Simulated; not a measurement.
# HfScN3: the cost of one run

Computed with an electronic-structure code (DFT PBE, scalar-relativistic, plane waves, PAW, unless a step's input says otherwise).

## Step 1: The system as given

Symmetry: Cm, No. 8, monoclinic system. The conventional cell has a = 5.886 Å, b = 5.900 Å, c = 4.167 Å, α = 90.00°, β = 90.23°, γ = 90.00°. Hf (site symmetry m) is surrounded by 12 N at 2.90 to 2.99 Å. Sc (site symmetry m) has 6 N at 2.08 to 2.09 Å in its first shell of neighbours. N (site symmetry 1) has 2 Sc at 2.08 to 2.09 Å and 4 Hf at 2.90 to 2.99 Å in its first shell of neighbours. N (site symmetry m) has 2 Sc at 2.08 Å and 4 Hf at 2.91 to 2.98 Å in its first shell of neighbours.

Cell or atoms stand a little off a more symmetric structure (Pm-3m at a tolerance of 0.3 Å), so results at this geometry aren't those of that ideal crystal.

As a file:

```xyz
5
Lattice="2.9428 -2.9500 0.0000 2.9428 2.9500 0.0000 -0.0167 0.0000 4.1673" Properties=species:S:1:pos:R:3 pbc="T T T"
Hf    0.0099    0.0000    0.0119
Sc    2.9434    0.0000    2.1430
N     1.4754    1.4870    2.1499
N     2.9152    0.0000    0.0599
N     1.4754   -1.4870    2.1499
```

A structure generator made this guess: species swapped into a database cell of RbInCl3 (Cm, No. 8), with Hf on the Rb sites, Sc on the In sites and N on the Cl sites. Its size is a rough estimate.

## Step 2: The guess as it stands, on a coarse mesh

The input, input.yaml:

```yaml
crystal:
  lattice:
    - [2.94284126, -2.94999894, 0.0]
    - [2.94284126, 2.94999894, 0.0]
    - [-0.01668557, 0.0, 4.1673158]
  atoms:
    - { symbol: Hf, position: [0.001692, 0.001692, 0.002864] }
    - { symbol: Sc, position: [0.50155002, 0.50155002, 0.51423699] }
    - { symbol: "N", position: [9.3e-05, 0.50417, 0.515894] }
    - { symbol: "N", position: [0.495343, 0.495343, 0.014376] }
    - { symbol: "N", position: [0.50417, 9.3e-05, 0.515894] }
basis:
  ecutwfc: 420
kpoints:
  mp_grid: { grid: [4, 4, 4] }
hamiltonian:
  xc: pbe
scf:
  occupations: { method: gaussian, width: 0.1 }
  lower_state_search: "off"
output:
  forces: true
  stress: true
  eigenvalues: true
```

Command:

```
dft run input.yaml --threads 1 --pin off --max-ram 2560MiB --backend cpu --events-out ev --progress --plain --runs-dir out
```

**Question.** How long does this run take on 1 thread of Intel Xeon at 2.50GHz (Skylake/Cascade Lake), shared host, and how much memory does it need?

About 10 s, with a peak of 0.37 GiB.
